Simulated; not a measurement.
# Te2W: the cost of one run

Computed with an electronic-structure code (DFT PBE+D3(BJ), scalar-relativistic, plane waves, PAW, and further levels as typed in the inputs, unless a step's input says otherwise).

## Step 1: The structure to begin with

It takes space group Pm (No. 6, monoclinic). The conventional cell has a = 6.249 Å, b = 3.477 Å, c = 33.159 Å, α = 90.00°, β = 90.00°, γ = 90.00°. Te (site symmetry m) is surrounded by 3 W at 2.70 to 2.71 Å. Around Te (site symmetry m) lie 3 W at 2.80 Å. Around W (site symmetry m) lie 6 Te at 2.70 to 2.80 Å and 2 W at 2.85 Å. Te (site symmetry m) is surrounded by 3 W at 2.70 Å. Only part of the 18 independent sites is listed.

Structure file:

```
CELL_PARAMETERS angstrom
3.47700 0.00000 0.00000
0.00000 6.24900 0.00000
0.00000 0.00000 33.15920
ATOMIC_POSITIONS crystal
Te 0.50000 0.70155 0.22618
Te 0.00000 0.20722 0.24480
W 0.00000 0.60062 0.28544
W 0.50000 0.96020 0.29187
Te 0.50000 0.35369 0.33241
Te 0.00000 0.85761 0.35107
Te 0.00000 0.29845 0.43756
Te 0.50000 0.79278 0.45617
W 0.50000 0.39938 0.49681
W 0.00000 0.03980 0.50325
Te 0.00000 0.64631 0.54379
Te 0.50000 0.14239 0.56244
Te 0.50000 0.70155 0.64893
Te 0.00000 0.20722 0.66755
W 0.00000 0.60062 0.70819
W 0.50000 0.96020 0.71462
Te 0.50000 0.35369 0.75516
Te 0.00000 0.85761 0.77382
```

## Step 2: Relaxing the atoms: Te12W6 slab, no spin

input.yaml

```yaml
crystal:
  lattice:
    - [3.477, 0.0, 0.0]
    - [0.0, 6.249, 0.0]
    - [0.0, 0.0, 33.15919756]
  atoms:
    - { symbol: Te, position: [0.5, 0.70155, 0.2261815892] }
    - { symbol: Te, position: [0.0, 0.20722, 0.2447994318] }
    - { symbol: W, position: [0.0, 0.60062, 0.2854382421] }
    - { symbol: W, position: [0.5, 0.9602, 0.2918724738] }
    - { symbol: Te, position: [0.5, 0.35369, 0.3324140519] }
    - { symbol: Te, position: [0.0, 0.85761, 0.3510699419] }
    - { symbol: Te, position: [0.0, 0.29845, 0.4375558237] }
    - { symbol: Te, position: [0.5, 0.79278, 0.4561736662] }
    - { symbol: W, position: [0.5, 0.39938, 0.4968124765] }
    - { symbol: W, position: [0.0, 0.0398, 0.5032467082] }
    - { symbol: Te, position: [0.0, 0.64631, 0.5437882864] }
    - { symbol: Te, position: [0.5, 0.14239, 0.5624441763] }
    - { symbol: Te, position: [0.5, 0.70155, 0.6489300581] }
    - { symbol: Te, position: [0.0, 0.20722, 0.6675479007] }
    - { symbol: W, position: [0.0, 0.60062, 0.708186711] }
    - { symbol: W, position: [0.5, 0.9602, 0.7146209427] }
    - { symbol: Te, position: [0.5, 0.35369, 0.7551625209] }
    - { symbol: Te, position: [0.0, 0.85761, 0.7738184108] }
scf:
  occupations: { method: gaussian, width: 0.05 }
output:
  forces: true
  stress: false
  write_density: true
  write_potential: true
  elf: true
  volumetric_format: npy
kpoints:
  mp_grid: { grid: [12, 7, 1] }
efield:
  axis: 3
  dipole_correction: true
hamiltonian:
  xc: pbe
  dispersion: d3bj
relax:
  f_tol: 0.02
  max_steps: 120
```

Run with:

```console
dft run input.yaml --threads 8 --pin off --max-ram 23552MiB --backend cpu --events-out ev --progress --plain --runs-dir out
```

Q: Estimate wall time and peak memory on 8 threads of Intel Xeon Platinum 8488C (Sapphire Rapids), shared host.

About 3.8 min, with a peak of 6.3 GiB.
